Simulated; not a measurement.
# Be3Sn: what a guessed cell relaxes into, part 2 of 2

Where does this trial cell of Be3Sn go when cell and atoms are let free?

DFT PBE, scalar-relativistic, plane waves, PAW. Earlier steps stand in the parts before.

## 5. Relaxation on the finer mesh

The end of the coarse run is made exact in the group found at a tolerance of 0.06 Å and reduced to its primitive cell.

Input file input.yaml:

```yaml
crystal:
  lattice:
    - [3.7281444285, 0.0, 0.0]
    - [0.0, 3.7281444285, 0.0]
    - [0.0, 0.0, 3.7281444285]
  atoms:
    - { symbol: Be, position: [0.0, 0.5, 0.5] }
    - { symbol: Be, position: [0.5, 0.0, 0.5] }
    - { symbol: Be, position: [0.5, 0.5, 0.0] }
    - { symbol: Sn, position: [0.0, 0.0, 0.0] }
basis:
  ecutwfc: 420
kpoints:
  mp_grid: { grid: [12, 12, 12] }
hamiltonian:
  xc: pbe
scf:
  occupations: { method: gaussian, width: 0.1 }
output:
  forces: true
  stress: true
  eigenvalues: true
  write_density: true
  write_potential: true
  elf: true
  volumetric_format: npy
relax:
  adjacent_minimum: "off"
  f_tol: 0.01
  max_steps: 80
  cell: { stress_tol: 0.05 }
```

Started as:

```
$ dft run input.yaml --threads 1 --pin off --max-ram 2048MiB --backend cpu --events-out ev --progress --plain --runs-dir out
```

What it wrote:

```text
Warning: RAYON_NUM_THREADS=1 ignored (pool sized by the plan → 1); use --threads N
Engine: dft, x86_64-unknown-linux-gnu
Pseudopotentials: kind: paw
Pseudopotential: Be, paw, valence charge 2, recommended cutoff 420 eV (normal), Be.paw
Pseudopotential: Sn, paw, valence charge 14, recommended cutoff 420 eV (normal), Sn.paw
Functional definition: PBE
  parameter kappa = 0.804
  parameter beta = 0.06672455060314922
  exchange = pbe_x(kappa = kappa, mu = beta*pi^2/3)
  correlation = pbe_c(beta = beta)
Crystal: 4 atoms, lattice volume = 51.818 Å³
Basis set: ecut = 420 eV, 1021 PW (Γ), exchange–correlation on 50×50×50 points (8 copies of the dense FFT grid, shifted against one another)
Bands: 14, of which v1, the nominal top of the filled ones, is band 10 counted from 1 (9 counted from 0)
Symmetry: 48 space group operations
Space group: Pm-3m (ITA 221), of the structure as read, at distance tolerance 3.7e-5 Å
k-points: 84 of 1728
Non-local potential: Be, projectors of the file, l = 0: 2, l = 1: 2, l = 2: 1
Non-local potential: Sn, projectors of the file, l = 0: 2, l = 1: 2, l = 2: 2, l = 3: 2
PAW form: soft (Blöchl's): semilocal exchange-correlation on the pseudo side does not see the compensation charge
PAW one-centre angular grid: Be, 110 points (default); XC on 64 Gauss nodes
PAW one-centre angular grid: Sn, 590 points (default); XC on 64 Gauss nodes
Initial density: superposition of atomic densities (neutral atoms: chi_scale 0, normalization atom), corrected by the library's trained network
Initial wavefunctions: pseudopotential atomic-orbital guess
Functional: x = pbe(κ = 0.804, μ = 0.2195149727645171), c = pbe(β = 0.06672455060314922)
SCF iter   1: F=—  HF=-6300.112938 eV  |F-HF|=—  |Δ(HF+E_count)|=         —  Δρ=1.56e-3  dr2=9.87e-4  ethr=1.77e-3  ⟨swp⟩=5.3  Hψ=6601  notcnv=0
preconditioner: auto → none  [metal: Δε(μ)=0.026 eV  Ē_g=16.204 eV  σ=0.100 eV  W_gap=0.14  n_scr=6 (ndim 8)  ℏωp=23.1 eV  f_vac=0.000  D(μ)=1.84/eV (n_scr^D=18)  sad-step TF]
SCF iter   2: F=—  HF=-6300.111848 eV  |F-HF|=—  |Δ(HF+E_count)|=   1.09e-3  Δρ=8.81e-4  dr2=4.79e-4  ethr=4.94e-6  ⟨swp⟩=2.1  Hψ=2511  notcnv=0
SCF iter   3: F=—  HF=-6300.111959 eV  |F-HF|=—  |Δ(HF+E_count)|=   1.11e-4  Δρ=8.00e-4  dr2=4.02e-4  ethr=2.40e-6  ⟨swp⟩=2.0  Hψ=2003  notcnv=0
SCF iter   4: F=—  HF=-6300.111758 eV  |F-HF|=—  |Δ(HF+E_count)|=   2.01e-4  Δρ=2.38e-4  dr2=2.00e-5  ethr=2.01e-6  ⟨swp⟩=2.0  Hψ=1942  notcnv=0
SCF iter   5: F=—  HF=-6300.111626 eV  |F-HF|=—  |Δ(HF+E_count)|=   1.31e-4  Δρ=7.71e-5  dr2=2.49e-6  ethr=1.00e-7  ⟨swp⟩=2.0  Hψ=1594  notcnv=0
SCF iter   6: F=—  HF=-6300.111625 eV  |F-HF|=—  |Δ(HF+E_count)|=   1.73e-6  Δρ=2.47e-5  dr2=2.60e-7  ethr=1.24e-8  ⟨swp⟩=2.0  Hψ=1996  notcnv=0
SCF iter   7: F=-6300.111625 eV  HF=-6300.111625 eV  |F-HF|=4.39e-8  |Δ(HF+E_count)|=   1.33e-7  Δρ=9.34e-6  dr2=3.48e-8  ethr=5.00e-10  ⟨swp⟩=9.2  Hψ=8360  notcnv=0
SCF 1 converged in 7 iterations: F = -6300.111625 eV  dr2 = 3.48e-8
relax step   1: F+E_penalty+E_count = -6300.11162455 eV  Δ(F+E_penalty+E_count) = +0.000e0 eV  max|allowed force component| = 6.031e-30 eV/Å  Δτ_max = 0.0000 Å  P = +0.308 GPa  Ω = 51.818 Å³  (7 SCF iters, dr2 threshold 1.00e-7 eV, accepted)
Crystal: 4 atoms, lattice volume = 52.101 Å³
Initial density: handed on by an earlier stage of this run
Initial wavefunctions: those handed on with the density
iter 1 solved again at ethr=3.58e-7 eV; its pass at ethr=3.10e-3 eV (dr2=7.15e-5 eV) is discarded
SCF iter   1: F=—  HF=-6300.111817 eV  |F-HF|=—  |Δ(HF+E_count)|=         —  Δρ=2.75e-4  dr2=8.29e-5  ethr=3.58e-7  ⟨swp⟩=2.0  Hψ=7857  notcnv=0
preconditioner: auto → none  [metal: Δε(μ)=0.014 eV  Ē_g=16.215 eV  σ=0.100 eV  W_gap=0.08  n_scr=6 (ndim 8)  ℏωp=23.0 eV  f_vac=0.000  D(μ)=1.86/eV (n_scr^D=18)]
SCF iter   2: F=—  HF=-6300.111657 eV  |F-HF|=—  |Δ(HF+E_count)|=   1.59e-4  Δρ=9.00e-5  dr2=3.38e-6  ethr=3.58e-7  ⟨swp⟩=2.4  Hψ=1770  notcnv=0
SCF iter   3: F=—  HF=-6300.111656 eV  |F-HF|=—  |Δ(HF+E_count)|=   1.63e-6  Δρ=3.42e-5  dr2=4.71e-7  ethr=1.19e-9  ⟨swp⟩=10.3  Hψ=9320  notcnv=0
SCF iter   4: F=-6300.111655 eV  HF=-6300.111656 eV  |F-HF|=2.04e-8  |Δ(HF+E_count)|=   2.10e-7  Δρ=1.06e-5  dr2=3.24e-8  ethr=1.19e-9  ⟨swp⟩=8.7  Hψ=7537  notcnv=0
SCF 2 converged in 4 iterations: F = -6300.111655 eV  dr2 = 3.24e-8
relax step   2: F+E_penalty+E_count = -6300.11165550 eV  Δ(F+E_penalty+E_count) = -3.095e-5 eV  max|allowed force component| = 1.717e-30 eV/Å  Δτ_max = 0.0000 Å  P = -0.193 GPa  Ω = 52.101 Å³  energy of the carried Pulay correction = -6.868e-5 eV  (4 SCF iters, dr2 threshold 2.37e-7 eV, accepted)
Crystal: 4 atoms, lattice volume = 51.991 Å³
iter 1 solved again at ethr=5.06e-8 eV; its pass at ethr=3.10e-3 eV (dr2=1.01e-5 eV) is discarded
SCF iter   1: F=—  HF=-6300.111878 eV  |F-HF|=—  |Δ(HF+E_count)|=         —  Δρ=1.01e-4  dr2=1.21e-5  ethr=5.06e-8  ⟨swp⟩=2.0  Hψ=7841  notcnv=0
preconditioner: auto → none  [metal: Δε(μ)=0.018 eV  Ē_g=16.214 eV  σ=0.100 eV  W_gap=0.10  n_scr=6 (ndim 8)  ℏωp=23.0 eV  f_vac=0.000  D(μ)=1.86/eV (n_scr^D=18)]
SCF iter   2: F=—  HF=-6300.111749 eV  |F-HF|=—  |Δ(HF+E_count)|=   1.30e-4  Δρ=3.06e-5  dr2=4.38e-7  ethr=5.06e-8  ⟨swp⟩=2.9  Hψ=2011  notcnv=0
SCF iter   3: F=-6300.111748 eV  HF=-6300.111748 eV  |F-HF|=3.47e-8  |Δ(HF+E_count)|=   2.09e-7  Δρ=1.16e-5  dr2=5.43e-8  ethr=4.65e-10  ⟨swp⟩=9.2  Hψ=8574  notcnv=0
SCF 3 converged in 3 iterations: F = -6300.111748 eV  dr2 = 5.43e-8
relax step   3: F+E_penalty+E_count = -6300.11174846 eV  Δ(F+E_penalty+E_count) = -9.296e-5 eV  max|allowed force component| = 1.508e-30 eV/Å  Δτ_max = 0.0000 Å  P = -0.002 GPa  Ω = 51.991 Å³  energy of the carried Pulay correction = -4.219e-5 eV  (3 SCF iters, dr2 threshold 9.31e-8 eV, accepted)
Initial wavefunctions: pseudopotential atomic-orbital guess (no wavefunctions were taken with the density)
iter 1 solved again at ethr=6.50e-7 eV; its pass at ethr=3.10e-3 eV (dr2=1.30e-4 eV) is discarded
SCF iter   1: F=—  HF=-6300.111916 eV  |F-HF|=—  |Δ(HF+E_count)|=         —  Δρ=1.04e-5  dr2=4.78e-8  ethr=6.50e-7  ⟨swp⟩=2.1  Hψ=9317  notcnv=0
eigensolver tolerance schedule: the retry pair's looser diagonalisation over-reported the residual by 2716.92 of it (diagonalisation noise at 1.32 of the residual, at the tolerance the schedule requests for it); recorded, not acted on — ethr = c·dr2/N_el stays at c = 1.0e-1
preconditioner: auto → none  [metal: Δε(μ)=0.017 eV  Ē_g=16.217 eV  σ=0.100 eV  W_gap=0.10  n_scr=6 (ndim 8)  ℏωp=23.0 eV  f_vac=0.000  D(μ)=1.86/eV (n_scr^D=18)]
SCF iter   2: F=—  HF=-6300.111790 eV  |F-HF|=—  |Δ(HF+E_count)|=   1.26e-4  Δρ=5.73e-6  dr2=1.37e-8  ethr=2.39e-10  ⟨swp⟩=2.9  Hψ=2270  notcnv=0
SCF iter   3: F=—  HF=-6300.111790 eV  |F-HF|=—  |Δ(HF+E_count)|=   2.16e-9  Δρ=2.38e-6  dr2=8.31e-9  ethr=6.87e-11  ⟨swp⟩=2.1  Hψ=1641  notcnv=0
SCF iter   4: F=—  HF=-6300.111790 eV  |F-HF|=—  |Δ(HF+E_count)|=   2.86e-9  Δρ=7.10e-7  dr2=4.46e-10  ethr=4.16e-11  ⟨swp⟩=2.4  Hψ=1759  notcnv=0
SCF iter   5: F=—  HF=-6300.111790 eV  |F-HF|=—  |Δ(HF+E_count)|=  1.43e-10  Δρ=2.41e-7  dr2=5.03e-11  ethr=2.23e-12  ⟨swp⟩=2.2  Hψ=1645  notcnv=0
SCF iter   6: F=-6300.111790 eV  HF=-6300.111790 eV  |F-HF|=1.82e-12  |Δ(HF+E_count)|=  1.18e-11  Δρ=4.93e-8  dr2=2.82e-12  ethr=1.00e-12  ⟨swp⟩=5.9  Hψ=4931  notcnv=0
SCF 4 converged in 6 iterations: F = -6300.111790 eV  dr2 = 2.82e-12
relax step   4: F+E_penalty+E_count = -6300.11179001 eV  Δ(F+E_penalty+E_count) = -4.155e-5 eV  max|allowed force component| = 6.656e-31 eV/Å  Δτ_max = 0.0000 Å  P = -0.001 GPa  Ω = 51.991 Å³  stress off target by 6.06e-4 GPa  SCF on the basis re-selected at this cell (its energy is not comparable with the rows above)  (6 SCF iters)
basis re-selected at this cell: Δ(F+E_penalty+E_count) = -4.155e-5 eV, ΔP = +0.001 GPa vs the last step (what re-selecting the basis moved, of the pressure what is left beyond the Pulay correction that the steps carried, after the strain that the cell walked since its last selection, with what the two solves' SCF thresholds leave and, on support functions, any second-order correction that the steps lacked; it is no measure of the basis error at this ecutwfc). This SCF's stress stands 6.06e-4 GPa from its target on what of the cell is left free (relax.cell.stress_tol is 5.00e-2 GPa) and its largest allowed force component is 6.66e-31 eV/Å (relax.f_tol is 1.00e-2 eV/Å): within both
SCF converged after 6 iterations
Free energy (F): -6300.111790 eV
Harris-Foulkes:  -6300.111790 eV  (|F-HF|=1.82e-12)
Internal energy: -6300.102498 eV  (E = F + TS)
E sigma→0 (E₀):  -6300.107144 eV
Entropy (-TS):   -0.009292 eV (-2.323 meV/atom)
Fermi energy:    9.856120 eV
--- Per-component energies (eV) ---
  E_band       = -67.701235
  E_kinetic    = 243.415952
  E_local      = -1055.138297  (includes V_loc(G=0)·N_el)
  E_nonlocal   = -18.346497
  E_hartree    = 640.816663
  E_xc         = -438.996180
  E_vxc        = -155.206835  (∫ρ·V_xc dr)
  E_paw        = -4317.653995  (= ΣΔE_a)
  E_vpaw       = -364.058958  (= ΣTr[D̂ρ^β])
  E_aug_tail   = -0.000002  (compensation charges beyond the density's cutoff)
  E_ewald      = -1354.200142
  E_smearing   = -0.009292  (= −TS)
  E_closure    = 0.000000  (closes the sum)
  Σ components = -6300.111790   (vs F -6300.111790, Δ=0.00e0)
--- Forces (eV/Å), atoms counted from 1 ---
  atom   1  Be     0.00000000     0.00000000    -0.00000000
  atom   2  Be     0.00000000    -0.00000000     0.00000000
  atom   3  Be     0.00000000     0.00000000     0.00000000
  atom   4  Sn     0.00000000    -0.00000000    -0.00000000
  max |Σ_I F_I| component: 1.08e-30 eV/Å
--- Stress (GPa, compression-positive) ---
       -0.000606      -0.000000       0.000000
       -0.000000      -0.000606       0.000000
        0.000000       0.000000      -0.000606
  P = ⅓ Tr σ = -0.0006 GPa (-0.006 kbar)
--- Band table (eV; the first three rows and the last of 84) ---
  k-point 0: bands = ["-11.8155", "-11.8155", "-11.7473", "-11.7473", "-11.7473", "-2.0028", "6.8359", "6.8359", "6.8359", "9.8747", "11.0964", "11.0964", "15.0088", "15.0088"]
  k-point 1: bands = ["-11.8155", "-11.8110", "-11.7491", "-11.7491", "-11.7471", "-1.9387", "6.2693", "6.9174", "6.9174", "10.1421", "11.1158", "11.5591", "14.8065", "14.8065"]
  k-point 2: bands = ["-11.8154", "-11.7988", "-11.7542", "-11.7542", "-11.7468", "-1.7480", "5.1630", "7.1603", "7.1603", "10.4506", "11.1719", "12.8326", "14.0452", "14.0452"]
  k-point 83: bands = ["-11.7970", "-11.7970", "-11.7970", "-11.7074", "-11.7074", "3.7949", "4.6268", "4.6268", "4.6268", "6.0970", "8.2566", "8.2566", "8.2566", "19.6306"]
--- Relaxed structure (3 steps of the walk, 3 accepted, 1 SCFs on fresh bases) ---
  F+E_penalty+E_count = -6300.11179001 eV   max|allowed force component| = 6.656e-31 eV/Å   (the final SCF, on the basis selected at the relaxed cell)
  cell:  # Å, volume = 51.9914 Å³
    - [3.7323065301437555, 0.0, 2.246918268451775e-34]
    - [0.0, 3.7323065301437555, -6.419766481290786e-35]
    - [2.246918268451775e-34, -6.419766481290786e-35, 3.7323065301437555]
  atoms:
    - { symbol: Be, position: [9.686101799382002e-36, 0.49999999999999994, 0.49999999999999994] }
    - { symbol: Be, position: [0.49999999999999994, -8.071751499470333e-37, 0.49999999999999994] }
    - { symbol: Be, position: [0.49999999999999994, 0.49999999999999994, 8.744397457799485e-37] }
    - { symbol: Sn, position: [-3.228700599802769e-36, -1.3452919165827094e-36, 6.726459582826655e-38] }
```

Run time: 18 s. Hardware: 1 thread of Intel Xeon Platinum 8375C at 2.90GHz (Ice Lake), shared host; peak memory 0.43 GiB.

Relaxation path:

```csv
step,energy from step 1 (eV/cell),largest force component (eV/Å),pressure (GPa),volume (Å³)
1,0.0000,0.0000,0.31,51.82
2,0.0000,0.0000,-0.19,52.10
3,-0.0001,0.0000,0.00,51.99
4,-0.0002,0.0000,0.00,51.99
```

Step 1 is the start. Step 4 repeats the geometry before it on a plane-wave basis chosen anew for that cell, so its energy need not be comparable with the rows above.

|  | before | after | change |
| --- | --- | --- | --- |
| a (Å) | 3.728 | 3.732 | +0.1 % |
| b (Å) | 3.728 | 3.732 | +0.1 % |
| c (Å) | 3.728 | 3.732 | +0.1 % |
| volume (Å³/atom) | 12.95 | 13.00 | +0.3 % |
| shortest distance (Å) | 2.636 | 2.639 | +0.1 % |
| space group (0.01 Å) | Pm-3m | Pm-3m | same |

Forces and stress were held to the start's 48 operations: a distortion of lower symmetry was not tested.

Density in a lattice plane of the grid's cell (edges 3.73 and 3.73 Å, at 1.000 of the third edge), which holds Be and Sn.

Values in e/Å³, 12 rows by 12 columns:
```
10.45  6.66  2.14  0.60  0.25  0.16  0.14  0.16  0.25  0.60  2.14  6.66
 3.12  2.14  0.90  0.40  0.24  0.18  0.16  0.18  0.24  0.40  0.90  2.14
 0.74  0.60  0.40  0.28  0.23  0.20  0.19  0.20  0.23  0.28  0.40  0.60
 0.27  0.25  0.24  0.23  0.22  0.21  0.20  0.21  0.22  0.23  0.24  0.25
 0.16  0.16  0.18  0.20  0.21  0.17  0.12  0.17  0.21  0.20  0.18  0.16
 0.13  0.14  0.16  0.19  0.20  0.12  0.06  0.12  0.20  0.19  0.16  0.14
 0.16  0.16  0.18  0.20  0.21  0.17  0.12  0.17  0.21  0.20  0.18  0.16
 0.27  0.25  0.24  0.23  0.22  0.21  0.20  0.21  0.22  0.23  0.24  0.25
 0.74  0.60  0.40  0.28  0.23  0.20  0.19  0.20  0.23  0.28  0.40  0.60
 3.12  2.14  0.90  0.40  0.24  0.18  0.16  0.18  0.24  0.40  0.90  2.14
10.45  6.66  2.14  0.60  0.25  0.16  0.14  0.16  0.25  0.60  2.14  6.66
16.70 10.45  3.12  0.74  0.27  0.16  0.13  0.16  0.27  0.74  3.12 10.45
```
Columns run along the first of these edges and rows up along the second, over one cell in 12 and 12 even steps from the bottom left corner. Atoms in the plane (fractional): Be at (0.50, 0.50), Sn at (1.00, 0.00).

ELF in the same plane.

Values, 12 rows by 12 columns:
```
0.01 0.05 0.20 0.30 0.32 0.26 0.21 0.26 0.32 0.30 0.20 0.05
0.14 0.20 0.29 0.34 0.42 0.36 0.31 0.36 0.42 0.34 0.29 0.20
0.29 0.30 0.34 0.46 0.53 0.46 0.41 0.46 0.53 0.46 0.34 0.30
0.29 0.32 0.42 0.53 0.53 0.34 0.23 0.34 0.53 0.53 0.42 0.32
0.23 0.26 0.36 0.46 0.34 0.06 0.01 0.06 0.34 0.46 0.36 0.26
0.17 0.21 0.31 0.41 0.23 0.01 0.00 0.01 0.23 0.41 0.31 0.21
0.23 0.26 0.36 0.46 0.34 0.06 0.01 0.06 0.34 0.46 0.36 0.26
0.29 0.32 0.42 0.53 0.53 0.34 0.23 0.34 0.53 0.53 0.42 0.32
0.29 0.30 0.34 0.46 0.53 0.46 0.41 0.46 0.53 0.46 0.34 0.30
0.14 0.20 0.29 0.34 0.42 0.36 0.31 0.36 0.42 0.34 0.29 0.20
0.01 0.05 0.20 0.30 0.32 0.26 0.21 0.26 0.32 0.30 0.20 0.05
0.00 0.01 0.14 0.29 0.29 0.23 0.17 0.23 0.29 0.29 0.14 0.01
```
Columns run along the first of these edges and rows up along the second, over one cell in 12 and 12 even steps from the bottom left corner. Atoms in the plane (fractional): Be at (0.50, 0.50), Sn at (1.00, 0.00).

Both are smooth fields of the valence electrons: close to the nuclei they are not physical.

Outside the cores ELF peaks at 0.59 beside Be, off the lines to its neighbours, 1.1 Å from Be.

## 6. Results

The summary covers parts 1 to 2. Changes of volume or cell count from the first structure of part 1.

| quantity | value |
| --- | --- |
| symmetry at the end (tolerance 0.05 Å) | space group Pm-3m (No. 221) |
| conventional cell | a = 3.732 Å, b = 3.732 Å, c = 3.732 Å, α = 90.00°, β = 90.00°, γ = 90.00° |
| volume | 13.00 Å³/atom |
| energy over the elements, grey Sn | +0.60 eV/atom |
| gap on the mesh | none (metal) |

**Reading.** The space group Pm-3m (No. 221) is kept, and the volume per atom shrinks by 14.9 % from the first guess. The formation energy is positive, so the separate elements lie lower. No finished test with a distortion of lower symmetry is shown, so the end may be a saddle point.
